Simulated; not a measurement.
# CoGe: magnetic states, part 3 of 3

Aim, for CoGe: find which magnetic order is lowest.

unnamed code; DFT PBE, scalar-relativistic, plane waves, PAW for the base; runs at other levels say so in their headings and inputs.

### 4 Magnetic start with HSE06: antiferromagnetic, doubled cell, propagation vector (0, 0, 1/2)

The input, input.yaml:

```yaml
crystal:
  lattice:
    - [2.871411092, 0.0, 0.0]
    - [0.0, 2.871411092, 0.0]
    - [0.0, 0.0, 6.011279595]
  atoms:
    - { symbol: Co, position: [1.0, 0.0, 0.0], spin: 2.0 }
    - { symbol: Ge, position: [0.5, 0.5, 0.25] }
    - { symbol: Co, position: [1.0, 0.0, 0.5], spin: -2.0 }
    - { symbol: Ge, position: [0.5, 0.5, 0.75] }
basis:
  ecutwfc: 420
kpoints:
  mp_grid: { grid: [6, 6, 4] }
hamiltonian:
  xc: hse06
scf:
  occupations: { method: gaussian, width: 0.05 }
  lower_state_search: "off"
output:
  forces: true
  stress: true
  eigenvalues: true
  populations: true
magnetization:
  spin_polarized: true
```

Started as:

```
> dft run input.yaml --threads 1 --pin off --max-ram 2560MiB --backend cpu --events-out ev --progress --plain --runs-dir out
```

What it wrote:

```text
Warning: output.stress: scf.convergence.dr2_threshold = 1e-7 eV (the SCF's general default) is looser than the 4e-10 eV advised for a printed stress (1e-10 eV for each atom of the cell: 4). What an SCF threshold leaves in a stress goes as its square root, and in the free energy as the threshold itself, and one threshold admits the most on a small cell: of the crystals measured, under no hybrid functional and no lock of the moments, on runs that ended without the residual-converged pass, on stresses that held no estimate of that error, the worst erred by over 100 MPa in a component at 1e-7 eV an atom and by under 5 at 1e-10. Set scf.convergence.dr2_threshold to 4e-10 eV or tighter. The threshold is an SCF's pass mark: one that does not reach it within its budget of iterations ends unconverged, or closes short of it on a stop that the run arms, and scf.convergence.dr2_threshold's page says what that costs each kind of run
Warning: output.stress: scf.exx.energy_threshold = 1e-6 eV is looser than the 4e-8 eV advised for a stress under a hybrid functional (1e-8 eV for each atom of the cell: 4). Every SCF of the exchange loop can meet its threshold on dr2 while the loop round them stops early: no threshold on dr2 bounds what that leaves in the stress. Set scf.exx.energy_threshold to 4e-8 eV or tighter. The threshold is the loop's pass mark: a loop that does not reach it within its budget of cycles ends unconverged, and scf.exx.energy_threshold's page has the law
Warning: RAYON_NUM_THREADS=1 ignored (pool sized by the plan → 1); use --threads N
Engine: dft, x86_64-unknown-linux-gnu
Pseudopotentials: kind: paw
Pseudopotential: Co, paw, valence charge 17, recommended cutoff 420 eV (normal), Co.paw
Pseudopotential: Ge, paw, valence charge 14, recommended cutoff 420 eV (normal), Ge.paw
Functional definition: HSE06
  parameter a = 0.25
  parameter omega = 0.11/bohr
  exchange = pbe_x - a*pbe_x_sr(omega) + a*exact_x_sr(omega)
  correlation = pbe_c
Crystal: 4 atoms, lattice volume = 49.563 Å³
Basis set: ecut = 420 eV, 961 PW (Γ), exchange–correlation on 40×40×90 points (8 copies of the dense FFT grid, shifted against one another)
Bands: 40, of which v1, the nominal top of the filled ones, is band 31 counted from 1 (30 counted from 0)
Symmetry: 16 space group operations
Space group: P4/mmm (ITA 123), of the structure as read, at distance tolerance 3.7e-5 Å
Magnetic group: BNS 123.348 (UNI 1008), of the structure as read, at distance tolerance 3.7e-5 Å
k-points: 30 of 144
Non-local potential: Co, projectors of the file, l = 0: 3, l = 1: 2, l = 2: 3, l = 3: 1
Non-local potential: Ge, projectors of the file, l = 0: 2, l = 1: 2, l = 2: 3, l = 3: 1
PAW form: soft (Blöchl's): semilocal exchange-correlation on the pseudo side does not see the compensation charge
PAW frozen core: Co, regenerated for the run's functional, and the local potential with it (the file was generated under x = pbe(κ = 0.804, μ = 0.2195149727645171), c = pbe(β = 0.06672455060314922))
PAW frozen core: Ge, regenerated for the run's functional, and the local potential with it (the file was generated under x = pbe(κ = 0.804, μ = 0.2195149727645171), c = pbe(β = 0.06672455060314922))
PAW one-centre angular grid: Co, 590 points (default); XC on 64 Gauss nodes
PAW one-centre angular grid: Ge, 590 points (default); XC on 64 Gauss nodes
Initial density: superposition of atomic densities (chi_scale 0.1, normalization cell)
Starting moments: Σ|m| = 4 μB on 2 of 4 sites
Starting magnetic order: antiferromagnet; a translation exchanges its spin sublattices: spin-degenerate at every k-point
Initial wavefunctions: pseudopotential atomic-orbital guess
Functional: x = pbe(κ = 0.804, μ = 0.2195149727645171), c = pbe(β = 0.06672455060314922), warm-up for x = pbe(κ = 0.804, μ = 0.2195149727645171) + 0.25 (exact − pbe) at short range (hse, ω = 0.20786987370883472 Å⁻¹), c = pbe(β = 0.06672455060314922); HSE06 as pw.x's `hse` composes it (authors' and Libxc's form: `xc: wpbeh`)
the translation (0, 0, 0.5) carries every atom to within crystal.symmetry.tolerance of an atom of its element with the starting moment reversed, but both spin channels are solved: under a hybrid functional one channel is solved only on norm-conserving pseudopotentials (hamiltonian.pseudopotentials.kind)
iter 1 solved again at ethr=1.65e-2 eV; its pass at ethr=1.00e-1 eV (dr2=1.02e1 eV) is discarded
SCF iter   1: F=—  HF=-18843.079369 eV  |F-HF|=—  |Δ(HF+E_count)|=         —  Δρ=1.16e-1 (↑1.16e-1 ↓1.16e-1)  dr2=1.03e1  dr2_m=3.58e0  M=-0.000 μB ∫|m|=1.843 μB  β_m=0.30  ethr=1.65e-2  ⟨swp⟩=2.2  Hψ=11224  notcnv=0
preconditioner: auto → Kerker (q_TF=auto, 2.832 Å⁻¹)  [metal: Δε(μ)=0.033 eV  Ē_g=17.567 eV  σ=0.050 eV  W_gap=0.36  n_scr=16 (ndim 8)  ℏωp=35.8 eV  f_vac=0.000  D(μ)=3.13/eV (n_scr^D=38)]
spin=Collinear: Kerker preconditioning applied to the charge; magnetization (m = ρ↑ − ρ↓) channel mixes plain (no charge-response kernel on spin).
iter 2 solved again at ethr=1.21e-3 eV; its pass at ethr=1.65e-2 eV (dr2=7.51e-1 eV) is discarded
SCF iter   2: F=—  HF=-18842.303045 eV  |F-HF|=—  |Δ(HF+E_count)|=   7.76e-1  Δρ=5.71e-2 (↑5.71e-2 ↓5.70e-2)  dr2=8.04e-1  dr2_m=1.04e0  M=0.000 μB ∫|m|=2.190 μB  β_m=0.30  ethr=1.21e-3  ⟨swp⟩=3.3  Hψ=10084  notcnv=0  defer=14
SCF iter   3: F=—  HF=-18842.256253 eV  |F-HF|=—  |Δ(HF+E_count)|=   4.68e-2  Δρ=4.69e-2 (↑4.69e-2 ↓4.69e-2)  dr2=6.52e-1  dr2_m=8.99e-1  M=-0.000 μB ∫|m|=1.954 μB  β_m=0.30  ethr=1.21e-3  ⟨swp⟩=3.2  Hψ=5338  notcnv=0  defer=10
SCF iter   4: F=—  HF=-18842.190952 eV  |F-HF|=—  |Δ(HF+E_count)|=   6.53e-2  Δρ=3.08e-2 (↑3.08e-2 ↓3.07e-2)  dr2=4.89e-1  dr2_m=2.87e-1  M=0.000 μB ∫|m|=2.096 μB  β_m=0.30  ethr=1.05e-3  ⟨swp⟩=3.4  Hψ=5808  notcnv=0  defer=9
SCF iter   5: F=—  HF=-18842.187925 eV  |F-HF|=—  |Δ(HF+E_count)|=   3.03e-3  Δρ=2.39e-2 (↑2.38e-2 ↓2.39e-2)  dr2=4.98e-2  dr2_m=2.43e-1  M=-0.000 μB ∫|m|=1.980 μB  β_m=0.30  ethr=7.88e-4  ⟨swp⟩=2.1  Hψ=4805  notcnv=0
SCF iter   6: F=—  HF=-18842.208442 eV  |F-HF|=—  |Δ(HF+E_count)|=   2.05e-2  Δρ=2.04e-2 (↑2.04e-2 ↓1.96e-2)  dr2=4.50e-3  dr2_m=1.81e-1  M=0.002 μB ∫|m|=1.904 μB  β_m=0.30  ethr=8.04e-5  ⟨swp⟩=3.1  Hψ=4949  notcnv=0  defer=6
Mixer restart at iter 6: flushing history
spin-set hold released at iteration 6 (site moments contracting): the magnetisation degrees of freedom join the quasi-Newton model from the next iteration; the mixer history was flushed
SCF iter   7: F=—  HF=-18842.223294 eV  |F-HF|=—  |Δ(HF+E_count)|=   1.49e-2  Δρ=1.78e-2 (↑1.66e-2 ↓1.78e-2)  dr2=1.45e-3  dr2_m=1.34e-1  M=-0.004 μB ∫|m|=1.840 μB  β_m=0.46  ethr=7.26e-6  ⟨swp⟩=3.1  Hψ=4685  notcnv=0  defer=2
[... 15 lines left out ...]
SCF 1 converged in 22 iterations: F = -18842.259729 eV  dr2 = 2.87e-11
Initial density: handed on by an earlier stage of this run
Starting moments: Σ|m| = 4 μB on 2 of 4 sites; this step starts from the density that it was given
Initial wavefunctions: those handed on with the density
Functional: x = pbe(κ = 0.804, μ = 0.2195149727645171) + 0.25 (exact − pbe) at short range (hse, ω = 0.20786987370883472 Å⁻¹), c = pbe(β = 0.06672455060314922); HSE06 as pw.x's `hse` composes it (authors' and Libxc's form: `xc: wpbeh`)
Exchange kernel: α = 0.2500, screened, ω = 0.2079 Å⁻¹, Wigner–Seitz truncation, v(0) = 1042.3915 eV·Å³, q-mesh 6×6×4, nearest image of the exchange supercell L = 17.23 Å, pair-density grid 15×15×30, without the augmentation charges, whose exchange is taken in its separable form by FFT convolution over the k-point mesh (sized by the pseudopotential files, 20×20×45 at the most), smooth part of the exact exchange by density-matrix convolution
Frozen-core exchange: fock
[... 3 lines left out ...]
preconditioner: auto → Kerker (q_TF=auto, 2.832 Å⁻¹)  [metal: Δε(μ)=0.029 eV  Ē_g=20.876 eV  σ=0.050 eV  W_gap=0.32  n_scr=16 (ndim 8)  ℏωp=35.8 eV  f_vac=0.000  D(μ)=4.04/eV (n_scr^D=54)]
spin=Collinear: Kerker preconditioning applied to the charge; magnetization (m = ρ↑ − ρ↓) channel mixes plain (no charge-response kernel on spin).
[... 1 line left out ...]
preconditioner: auto → none  [insulator: Δε(μ)=0.082 eV  Ē_g=20.842 eV  σ=0.050 eV  W_gap=0.75  n_scr=16 (ndim 8)  ℏωp=35.8 eV  f_vac=0.000  D(μ)=0.89/eV (n_scr^D=2)]
[... 17 lines left out ...]
SCF 2 stopped early in 19 iterations: F = -18839.320883 eV  dr2 = 1.20e-4
  Residual-converged pass: ⟨swp⟩=3.0  Hψ=4804  notcnv=0  max |occ|·‖R‖ = 6.6e-6 eV (tolerance 6.7e-6 eV)  dr2=1.20e-4  dr2_m=3.95e-6  dr2_onsite=1.48e-5  max |Δocc| = 9.9e-11
hybrid outer 1: dexx = +7.514e-1 eV, tail = 2.63e-3 eV
Exchange kernel: α = 0.2500, screened, ω = 0.2079 Å⁻¹, Wigner–Seitz truncation, v(0) = 1042.3915 eV·Å³, q-mesh 6×6×4, nearest image of the exchange supercell L = 17.23 Å, pair-density grid 15×15×30, without the augmentation charges, whose exchange is taken in its separable form by FFT convolution over the k-point mesh (sized by the pseudopotential files, 20×20×45 at the most), smooth part of the exact exchange by density-matrix convolution
Frozen-core exchange: fock
[... 1 line left out ...]
preconditioner: auto → Kerker (q_TF=auto, 2.832 Å⁻¹)  [metal: Δε(μ)=0.021 eV  Ē_g=20.975 eV  σ=0.050 eV  W_gap=0.22  n_scr=16 (ndim 8)  ℏωp=35.8 eV  f_vac=0.000  D(μ)=1.45/eV (n_scr^D=8)]
spin=Collinear: Kerker preconditioning applied to the charge; magnetization (m = ρ↑ − ρ↓) channel mixes plain (no charge-response kernel on spin).
[... 16 lines left out ...]
SCF 3 stopped early in 16 iterations: F = -18839.321951 eV  dr2 = 1.72e-7
  Residual-converged pass: ⟨swp⟩=1.9  Hψ=2608  notcnv=0  max |occ|·‖R‖ = 6.7e-6 eV (tolerance 6.7e-6 eV)  dr2=1.72e-7  dr2_m=2.06e-7  dr2_onsite=2.00e-7  max |Δocc| = 2.2e-12
hybrid outer 2: dexx = +9.444e-4 eV, tail = 9.25e-6 eV, Δε = 5.74e-2 eV (about 6.69e-3 eV left of the loop's levels), ΔF = 3.47e-3 eV/Å (tail 4.81e-3)
Exchange kernel: α = 0.2500, screened, ω = 0.2079 Å⁻¹, Wigner–Seitz truncation, v(0) = 1042.3915 eV·Å³, q-mesh 6×6×4, nearest image of the exchange supercell L = 17.23 Å, pair-density grid 15×15×30, without the augmentation charges, whose exchange is taken in its separable form by FFT convolution over the k-point mesh (sized by the pseudopotential files, 20×20×45 at the most), smooth part of the exact exchange by density-matrix convolution
Frozen-core exchange: fock
[... 1 line left out ...]
preconditioner: auto → Kerker (q_TF=auto, 2.832 Å⁻¹)  [metal: Δε(μ)=0.041 eV  Ē_g=20.972 eV  σ=0.050 eV  W_gap=0.43  n_scr=16 (ndim 8)  ℏωp=35.8 eV  f_vac=0.000  D(μ)=1.51/eV (n_scr^D=8)]
spin=Collinear: Kerker preconditioning applied to the charge; magnetization (m = ρ↑ − ρ↓) channel mixes plain (no charge-response kernel on spin).
SCF iter   2: F=—  HF=-18839.321947 eV  |F-HF|=—  |Δ(HF+E_count)|=   5.21e-7  Δρ=5.87e-5 (↑5.87e-5 ↓5.57e-5)  dr2=2.19e-7  dr2_m=1.47e-6  M=0.000 μB ∫|m|=2.940 μB  β_m=0.65  ethr=8.34e-10  ⟨swp⟩=3.9  Hψ=5177  notcnv=0  defer=1
SCF iter   3: F=—  HF=-18839.321948 eV  |F-HF|=—  |Δ(HF+E_count)|=   8.95e-7  Δρ=5.40e-5 (↑5.25e-5 ↓5.40e-5)  dr2=1.50e-6  dr2_m=8.12e-7  M=0.000 μB ∫|m|=2.941 μB  β_m=0.46  ethr=9.71e-11  ⟨swp⟩=4.2  Hψ=6465  notcnv=0
SCF iter   4: F=—  HF=-18839.321948 eV  |F-HF|=—  |Δ(HF+E_count)|=   1.85e-7  Δρ=2.41e-5 (↑2.41e-5 ↓1.01e-5)  dr2=1.31e-7  dr2_m=1.28e-7  M=0.000 μB ∫|m|=2.942 μB  β_m=0.60  ethr=9.71e-11  ⟨swp⟩=4.1  Hψ=6253  notcnv=0
SCF iter   5: F=—  HF=-18839.321948 eV  |F-HF|=—  |Δ(HF+E_count)|=   8.14e-8  Δρ=7.34e-6 (↑7.34e-6 ↓6.50e-6)  dr2=4.74e-8  dr2_m=5.29e-9  M=0.000 μB ∫|m|=2.942 μB  β_m=0.70  ethr=9.71e-11  ⟨swp⟩=4.1  Hψ=5813  notcnv=0  defer=1
SCF iter   6: F=—  HF=-18839.321948 eV  |F-HF|=—  |Δ(HF+E_count)|=   1.18e-8  Δρ=6.87e-6 (↑2.95e-6 ↓6.87e-6)  dr2=3.03e-8  dr2_m=2.58e-9  M=0.000 μB ∫|m|=2.942 μB  β_m=0.85  ethr=6.83e-11  ⟨swp⟩=3.4  Hψ=4690  notcnv=0  defer=3
SCF iter   7: F=—  HF=-18839.321948 eV  |F-HF|=—  |Δ(HF+E_count)|=   4.64e-9  Δρ=3.38e-6 (↑1.66e-6 ↓3.38e-6)  dr2=8.01e-9  dr2_m=9.34e-10  M=0.000 μB ∫|m|=2.942 μB  β_m=0.87  ethr=4.49e-11  ⟨swp⟩=2.9  Hψ=4415  notcnv=0  defer=7
SCF iter   8: F=—  HF=-18839.321948 eV  |F-HF|=—  |Δ(HF+E_count)|=   1.38e-9  Δρ=2.10e-6 (↑2.10e-6 ↓9.09e-7)  dr2=2.99e-9  dr2_m=3.16e-10  M=0.000 μB ∫|m|=2.942 μB  β_m=0.94  ethr=1.16e-11  ⟨swp⟩=3.4  Hψ=5409  notcnv=0  defer=6
SCF iter   9: F=—  HF=-18839.321948 eV  |F-HF|=—  |Δ(HF+E_count)|=  6.95e-10  Δρ=1.03e-6 (↑1.03e-6 ↓4.98e-7)  dr2=7.17e-10  dr2_m=1.06e-10  M=-0.000 μB ∫|m|=2.942 μB  β_m=0.97  ethr=4.25e-12  ⟨swp⟩=3.2  Hψ=4505  notcnv=0  defer=5
SCF iter  10: F=—  HF=-18839.321948 eV  |F-HF|=—  |Δ(HF+E_count)|=  5.38e-10  Δρ=8.59e-7 (↑6.69e-7 ↓8.59e-7)  dr2=7.44e-10  dr2_m=3.90e-11  M=-0.000 μB ∫|m|=2.942 μB  β_m=0.98  ethr=1.70e-12 (applied; sched 1.00e-12)  ⟨swp⟩=3.6  Hψ=5048  notcnv=0
SCF iter  11: F=-18839.321948 eV  HF=-18839.321948 eV  |F-HF|=5.46e-11  |Δ(HF+E_count)|=  1.46e-11  Δρ=3.80e-7 (↑1.40e-7 ↓3.80e-7)  dr2=8.57e-11  dr2_m=1.61e-11  M=-0.000 μB ∫|m|=2.942 μB  ethr=1.44e-12 (applied; sched 1.00e-12)  ⟨swp⟩=3.0  Hψ=4425  notcnv=0
SCF 4 converged in 11 iterations: F = -18839.321948 eV  dr2 = 8.57e-11
  Residual-converged pass: ⟨swp⟩=3.0  Hψ=4871  notcnv=0  max |occ|·‖R‖ = 2.7e-7 eV (tolerance 2.7e-7 eV)  dr2=8.01e-11  dr2_m=1.71e-11  dr2_onsite=6.24e-11  max |Δocc| = 6.4e-13
hybrid outer 3: dexx = +3.812e-6 eV, tail = 3.24e-8 eV, Δε = 4.08e-3 eV (about 4.77e-4 eV left of the loop's levels), ΔF = 1.61e-4 eV/Å (tail 1.13e-4)
this state was not tested for a lower state beside it, because the functional holds exact exchange (a hybrid, or Hartree-Fock), whose exchange loop this test does not read (fock_operator); the stability check (scf.self_checks: high) cannot read this state: a pseudopotential is PAW: the check reads norm-conserving sets alone
hybrid SCF converged: 3 outer / 46 inner (+22 warm-up), last move |dexx| = 3.81e-6 eV, tail = 3.24e-8 eV
Magnetization: -0.0000 μB (31.0000 up, 31.0000 down)
Absolute magnetization: 2.9490 μB (∫|ρ↑−ρ↓|, with the PAW one-centre terms)
Spin contamination: 1.1126 ħ² per cell (⟨S²⟩ above its minimum at these occupations)
Per-site moments (μB) at R_I (Å): [(1.224862029933656, 1.0419988807744562), (-1.5434987407069498e-6, 1.0419988807744562), (-1.2248833564637827, 1.041998880774456), (-1.5434987407699663e-6, 1.041998880774456)]
Free energy (F): -18839.321948 eV
Frozen-core exchange: fock
Harris-Foulkes:  -18839.321948 eV  (|F-HF|=5.46e-11)
Internal energy: -18839.320044 eV  (E = F + TS)
E sigma→0 (E₀):  -18839.320996 eV
Entropy (-TS):   -0.001904 eV (-0.476 meV/atom)
Fermi energy:    17.392555 eV
--- Per-component energies (eV) ---
  E_band       = -765.718791
  E_kinetic    = 1137.305571
  E_local      = -9710.365893  (includes V_loc(G=0)·N_el)
  E_nonlocal   = 1771.516488
  E_hartree    = 4201.947571
  E_xc         = -375.465362
  E_vxc        = -428.955965  (∫ρ·V_xc dr)
  E_exx        = -277.924938  (= α·E_x^exact, valence–valence)
  E_paw        = -6903.625191  (= ΣΔE_a)
  E_vpaw       = -1383.264264  (= ΣTr[D̂ρ^β])
  E_aug_tail   = 0.000798  (compensation charges beyond the density's cutoff)
  E_ewald      = -8681.557723
  E_core_change = -1.151363  (= ΣΔE_core)
  E_smearing   = -0.001904  (= −TS)
  E_closure    = -0.000001  (closes the sum)
  Σ components = -18839.321948   (vs F -18839.321948, Δ=-3.64e-12)
--- Forces (eV/Å), atoms counted from 1 ---
  atom   1  Co     0.00000000     0.00000000     0.00000000
  atom   2  Ge     0.00000000     0.00000000    -0.00000985
  atom   3  Co    -0.00000000     0.00000000     0.00000000
  atom   4  Ge     0.00000000     0.00000000     0.00000985
  max |Σ_I F_I| component: 2.02e-28 eV/Å
--- Stress (GPa, compression-positive) ---
       -1.214126       0.000000       0.000000
        0.000000      -1.214126       0.000000
        0.000000       0.000000      -5.576467
  P = ⅓ Tr σ = -2.6682 GPa (-26.682 kbar)
--- Band table (eV; the first three rows and the last of 60) ---
  k-point 0 ↑: bands = ["-84.2080", "-82.2580", "-46.1360", "-46.1360", "-45.6669", "-43.8856", "-43.8856", "-43.8653", "-11.1775", "-11.1690", "-11.1449", "-11.0628", "-11.0628", "-11.0584", "-11.0387", "-11.0387", "-11.0357", "-11.0313", "1.9212", "5.2873", "8.2629", "11.9167", "12.9234", "13.8870", "13.8870", "14.5082", "15.7270", "15.7806", "15.7806", "15.8911", "16.7340", "19.5595", "21.1598", "21.1598", "25.9536", "25.9536", "26.5302", "27.3403", "27.7161", "28.2409"]
  k-point 1 ↑: bands = ["-84.2080", "-82.2580", "-46.1360", "-46.1360", "-45.6669", "-43.8856", "-43.8856", "-43.8657", "-11.1763", "-11.1702", "-11.1322", "-11.0710", "-11.0593", "-11.0593", "-11.0422", "-11.0422", "-11.0351", "-11.0320", "2.2044", "4.3153", "9.6240", "11.9186", "12.7997", "13.9438", "13.9438", "14.5083", "15.6402", "15.6402", "15.7269", "15.8825", "16.3278", "18.4233", "21.6759", "21.6759", "24.7600", "24.7600", "27.2473", "27.8482", "28.2680", "28.7588"]
  k-point 2 ↑: bands = ["-84.2082", "-82.2582", "-46.1361", "-46.1361", "-45.6670", "-43.8857", "-43.8857", "-43.8663", "-11.1734", "-11.1731", "-11.1018", "-11.1015", "-11.0509", "-11.0509", "-11.0506", "-11.0506", "-11.0336", "-11.0335", "2.9832", "3.0937", "11.3738", "11.9206", "12.1893", "14.0082", "14.0082", "14.5083", "15.4976", "15.4976", "15.5267", "15.7267", "15.8738", "17.8100", "22.8537", "22.8537", "23.1706", "23.1706", "27.1851", "27.9489", "28.4294", "28.7524"]
  k-point 29 ↓: bands = ["-84.2022", "-82.2505", "-46.1744", "-46.1744", "-45.6625", "-43.9442", "-43.9442", "-43.8681", "-11.1354", "-11.1353", "-11.0977", "-11.0977", "-11.0975", "-11.0975", "-11.0259", "-11.0256", "-10.9726", "-10.9725", "8.9788", "9.0943", "11.2892", "11.2892", "11.7802", "11.7802", "13.4823", "14.0396", "15.6613", "15.8546", "15.8546", "15.9526", "16.7334", "17.0980", "17.0980", "19.8358", "19.9186", "20.9135", "21.9209", "22.4416", "25.6003", "25.6003"]
--- Löwdin populations: 4 sites ---
  site symbol       q [e]    m [muB]
     0     Co     16.5616     1.1825
     1     Ge     14.2313    -0.0000
     2     Co     16.5616    -1.1825
     3     Ge     14.2313    -0.0000
  spilling = 0.006681 (of n_electrons = 62.000000)
```

It took 1.8 min on 1 thread of AMD EPYC 9R45 (Zen 5), shared host; peak memory 2 GiB.

Read-out: -4709.8302 eV/atom at zero smearing, pressure -2.67 GPa and no gap on the mesh. Site moments in spheres: Co +1.22, Co -1.22 μB; cell moment 0.00 μB. The log warns that the count of filled bands differs between k-points; that the state wasn't tested for a lower one.

### 5 Which state is lowest with HSE06

All runs keep the base geometry. A propagation vector, in units of the reciprocal vectors, doubles the cell. Where the doubled cell's mesh is not equivalent to the base mesh, its energy counts from a parallel run in the same cell. Energies are extrapolated to zero smearing. The moments by site are integrated in spheres around the atoms, sized by the neighbour distance.

```tsv
start	ends	energy above the lowest (meV/atom)	site moments (μB)	gap on the mesh (eV)	pressure (GPa)	CPU time
large parallel starting moments	ferromagnetic	0.00	Co +1.17	metal	-3.5	44 s
antiferromagnetic, doubled cell, propagation vector (0, 0, 1/2)	antiferromagnetic	46.0	Co +1.23, Co -1.23	metal	-2.7	1.8 min
```

### 6 What came out

What follows sums up all 3 parts.

| quantity | value |
| --- | --- |
| lowest state with HSE06 | ferromagnetic; moments Co +1.17 μB; metal |

The lowest state with HSE06 is ferromagnetic, with site moments Co +1.17 μB; the best antiferromagnetic state lies 46.0 meV/atom higher. Only these starts were tried, so a lower state is not ruled out. The magnetic state reached may not be the lowest one.
